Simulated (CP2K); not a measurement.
**C2H5BS (SMILES BSC=C): IPEA1-xTB**

Aim: the energy change on altering one bond length of C2H5BS at IPEA1-xTB, from 2 runs. 

The calculation is run with CP2K 2026.2.

1 further run of the same task is left out (set aside as unsound or not needed).

### 1 The system as given

The species is C2H5BS (9 atoms), meant as a singlet with charge 0. SMILES: `BSC=C`. Geometry: relaxed at GFN2-xTB. This is one conformer, not always the lowest.

Bond lengths: B1–S2 1.749 Å, S2–C3 1.775 Å, C3–C4 1.320 Å, B1–H5 1.168 Å, B1–H6 1.166 Å, C3–H7 1.079 Å, C4–H8 1.076 Å, C4–H9 1.077 Å. Angles: B1–S2–C3 103.9°, S2–C3–C4 122.5°, S2–B1–H5 120.5°, S2–B1–H6 116.8°, S2–C3–H7 114.6°, C4–C3–H7 122.9°, C3–C4–H8 121.5°, C3–C4–H9 121.3°, H5–B1–H6 122.7°, H8–C4–H9 117.2°.

### 2 Energy and forces at IPEA1-xTB

gas.inp reads:

```
&GLOBAL
  PROJECT gas
  RUN_TYPE ENERGY_FORCE
  PRINT_LEVEL MEDIUM
&END GLOBAL

&FORCE_EVAL
  METHOD QUICKSTEP
  &DFT
    &QS
      METHOD XTB
      EPS_DEFAULT 1.0E-10
      &XTB
        GFN_TYPE TBLITE
        &TBLITE
          METHOD IPEA1
        &END TBLITE
        CHECK_ATOMIC_CHARGES F
      &END XTB
    &END QS
    &POISSON
      PERIODIC NONE
      POISSON_SOLVER ANALYTIC
    &END POISSON
    &SCF
      SCF_GUESS ATOMIC
      EPS_SCF 1.0E-06
      MAX_SCF 150
      ADDED_MOS 2
      &DIAGONALIZATION
        ALGORITHM STANDARD
      &END DIAGONALIZATION
      &MIXING
        METHOD DIRECT_P_MIXING
        ALPHA 0.4
      &END MIXING
    &END SCF
    &PRINT
      &MOMENTS
        PERIODIC F
        REFERENCE COM
        MAX_MOMENT 1
      &END MOMENTS
      &MO ON
        ENERGIES T
        OCCUPATION_NUMBERS T
        NDIGITS 6
        &EACH
          QS_SCF 0
        &END EACH
        ADD_LAST NUMERIC
      &END MO
      &HIRSHFELD OFF
      &END HIRSHFELD
    &END PRINT
  &END DFT
  &SUBSYS
    &CELL
      ABC 9.1 13.6 10.3
      PERIODIC NONE
    &END CELL
    &COORD
      UNIT bohr
      B     -0.7250879     3.8565153     0.6140098
      S      0.0734159     0.9921818     2.0562866
      C      0.1846451    -1.1892613    -0.4903272
      C      0.7304925    -3.6011377    -0.1656912
      H     -1.0347006     3.9624533    -1.5680758
      H     -0.9200888     5.6131669     1.9303552
      H     -0.2325875    -0.3827451    -2.3157082
      H      1.1378986    -4.3588801     1.6760359
      H      0.7860127    -4.8922931    -1.7368662
    &END COORD
    &TOPOLOGY
      &CENTER_COORDINATES
      &END CENTER_COORDINATES
    &END TOPOLOGY
  &END SUBSYS
  &PRINT
    &FORCES ON
    &END FORCES
  &END PRINT
&END FORCE_EVAL
```

Run with:

```bash
OMP_NUM_THREADS=1 cp2k.psmp -i gas.inp > gas.out 2>&1
```

Standard output:

```text
CP2K| version string:                                       CP2K version 2026.2
[...]
 GLOBAL| Method name                                                        CP2K
[...]
 GLOBAL| Run type                                                   ENERGY_FORCE
[...]
                             - Atoms:                                          9
[...]
                             - Spherical basis functions:                     34
[...]
 Number of electrons:                                                         22
[...]
  *** SCF run converged in    14 steps ***
[...]
  Fermi energy:                                                -0.29782910782576
[...]
 TB_DIPOLE| Moment [Debye]          0.31395005      -1.87039607      -0.56958576
 TB_DIPOLE| Derivative [a.u.]       0.00000000       0.00000000       0.00000000
[...]
 ENERGY| Total FORCE_EVAL ( QS ) energy [hartree]            -12.947904270833533
 FORCES| Atomic forces [hartree/bohr]
 FORCES|   Atom     x               y               z               |f|
 FORCES|      1  1.73672077E-03 -3.25638296E-03  6.70548687E-03   7.65400438E-03
 FORCES|      2  7.34079174E-04 -8.13030079E-03 -6.37076661E-03   1.03550630E-02
 FORCES|      3  1.16386372E-04 -1.82481868E-03 -1.64038727E-03   2.45649739E-03
 FORCES|      4 -1.46503314E-03  1.06539640E-02  5.41855168E-03   1.20421747E-02
 FORCES|      5 -1.92377956E-03  5.67360077E-04 -1.28399510E-02   1.29956596E-02
 FORCES|      6 -8.32927488E-04  8.64625788E-03  7.42002163E-03   1.14240214E-02
 FORCES|      7 -4.14538125E-04  2.35957907E-03  1.55315948E-04   2.40074536E-03
 FORCES|      8  1.52331760E-03 -5.17425639E-03  3.17453224E-03   6.25868042E-03
 FORCES|      9  5.25774403E-04 -3.84140217E-03 -2.02280344E-03   4.37316168E-03
 FORCES| Sum    -3.54534110E-17  4.57099636E-16  3.22224886E-16
 FORCES| Total atomic force                                       5.60380137E-16
[...]
```

Run time: 0.44 s. Hardware: 1 thread of Arm Neoverse N1, shared host; peak memory 0.14 GiB.

### 3 The distorted shape at the same level

run.inp reads:

```
&GLOBAL
   PROJECT run
   RUN_TYPE ENERGY_FORCE
   PRINT_LEVEL MEDIUM
&END GLOBAL

&FORCE_EVAL
   METHOD QUICKSTEP
   &DFT
      ! Quickstep
      &QS
         METHOD XTB
         EPS_DEFAULT 1.0E-10
         &XTB
            GFN_TYPE TBLITE
            &TBLITE
               METHOD IPEA1
            &END TBLITE
            CHECK_ATOMIC_CHARGES F
         &END XTB
      &END QS
      ! isolated system
      &POISSON
         PERIODIC NONE
         POISSON_SOLVER ANALYTIC
      &END POISSON
      &SCF
         SCF_GUESS ATOMIC
         EPS_SCF 1.0E-06
         MAX_SCF 150
         ADDED_MOS 2
         &DIAGONALIZATION
            ALGORITHM STANDARD
         &END DIAGONALIZATION
         &MIXING
            METHOD DIRECT_P_MIXING
            ALPHA 0.4
         &END MIXING
      &END SCF
      ! extra output
      &PRINT
         &MOMENTS
            PERIODIC F
            REFERENCE COM
            MAX_MOMENT 1
         &END MOMENTS
         &MO ON
            ENERGIES T
            OCCUPATION_NUMBERS T
            NDIGITS 6
            &EACH
               QS_SCF 0
            &END EACH
            ADD_LAST NUMERIC
         &END MO
         &HIRSHFELD OFF
         &END HIRSHFELD
      &END PRINT
   &END DFT
   &SUBSYS
      ! vacuum box
      &CELL
         ABC 9.1 13.6 10.4
         PERIODIC NONE
      &END CELL
      &COORD
         UNIT bohr
         B     -0.6833476     3.7758296     0.7966235
         S      0.1151561     0.9114962     2.2389003
         C      0.2263854    -1.2699470    -0.3077136
         C      0.7722328    -3.6818233     0.0169225
         H     -0.9929604     3.8817677    -1.3854622
         H     -0.8783485     5.5324813     2.1129689
         H     -0.2325875    -0.3827451    -2.3157082
         H      1.1796389    -4.4395657     1.8586496
         H      0.8277530    -4.9729787    -1.5542525
      &END COORD
      &TOPOLOGY
         &CENTER_COORDINATES
         &END CENTER_COORDINATES
      &END TOPOLOGY
   &END SUBSYS
   &PRINT
      &FORCES ON
      &END FORCES
   &END PRINT
&END FORCE_EVAL
```

Run with:

```bash
OMP_NUM_THREADS=1 cp2k.psmp -i run.inp > run.out 2>&1
```

Standard output:

```text
CP2K| version string:                                       CP2K version 2026.2
[...]
 GLOBAL| Method name                                                        CP2K
[...]
 GLOBAL| Run type                                                   ENERGY_FORCE
[...]
                             - Atoms:                                          9
[...]
                             - Spherical basis functions:                     34
[...]
 Number of electrons:                                                         22
[...]
  *** SCF run converged in    14 steps ***
[...]
  Fermi energy:                                                -0.29795785158101
[...]
 TB_DIPOLE| Moment [Debye]          0.31857090      -1.86953027      -0.53394457
 TB_DIPOLE| Derivative [a.u.]       0.00000000       0.00000000       0.00000000
[...]
 ENERGY| Total FORCE_EVAL ( QS ) energy [hartree]            -12.940207195349892
 FORCES| Atomic forces [hartree/bohr]
 FORCES|   Atom     x               y               z               |f|
 FORCES|      1  1.67930909E-03 -2.91667125E-03  6.80965690E-03   7.59595137E-03
 FORCES|      2  4.32837283E-04 -8.73858244E-03 -9.54639429E-03   1.29492786E-02
 FORCES|      3 -1.27934946E-02  2.40355543E-02 -5.67401613E-02   6.29351037E-02
 FORCES|      4 -2.72400697E-03  1.37322857E-02  8.74545394E-04   1.40271420E-02
 FORCES|      5 -1.88437279E-03  5.22762748E-04 -1.26146798E-02   1.27653550E-02
 FORCES|      6 -8.41125282E-04  8.70936360E-03  7.45990092E-03   1.14982880E-02
 FORCES|      7  1.41294210E-02 -2.67852555E-02  6.22583599E-02   6.92328956E-02
 FORCES|      8  1.40230774E-03 -4.48451336E-03  3.34039397E-03   5.76502896E-03
 FORCES|      9  5.99124464E-04 -4.07494374E-03 -1.84162175E-03   4.51172775E-03
 FORCES| Sum    -3.26344854E-17 -2.81892565E-16  4.93311988E-16
 FORCES| Total atomic force                                       5.69109081E-16
[...]
```

Run time: 0.44 s. Hardware: 1 thread of Arm Neoverse N1, shared host; peak memory 0.14 GiB.

### 4 Results

At IPEA1-xTB:

| quantity | value |
| --- | --- |
| first shape: total energy | -12.94790 Eh |
| first shape: dipole moment (from atomic charges alone) | 1.98 D |
| first shape: HOMO energy | -11.91 eV |
| first shape: LUMO energy | -7.21 eV |
| first shape: HOMO–LUMO gap | 4.71 eV |
| first shape: largest force on an atom | 0.668 eV/Å |
| distorted shape: total energy | -12.94021 Eh |
| distorted shape: dipole moment (from atomic charges alone) | 1.97 D |
| distorted shape: HOMO energy | -11.92 eV |
| distorted shape: LUMO energy | -7.21 eV |
| distorted shape: HOMO–LUMO gap | 4.71 eV |
| distorted shape: largest force on an atom | 3.560 eV/Å |
| energy change with the C3–H7 bond stretched from 1.079 to 1.187 Å | 0.209 eV |

What this shows: With the C3–H7 bond stretched from 1.079 to 1.187 Å the energy rises by 0.21 eV (20.2 kJ/mol). The first shape isn't relaxed at this level, so the change isn't measured from a minimum. The largest force (first shape) is 0.67 eV/Å: the shape isn't a stationary point for this species at this level. The dipole (first shape) comes from point charges on the atoms alone, without atomic dipoles, so it is partial. The dipole (distorted shape) comes from point charges on the atoms alone, without atomic dipoles, so it is partial.
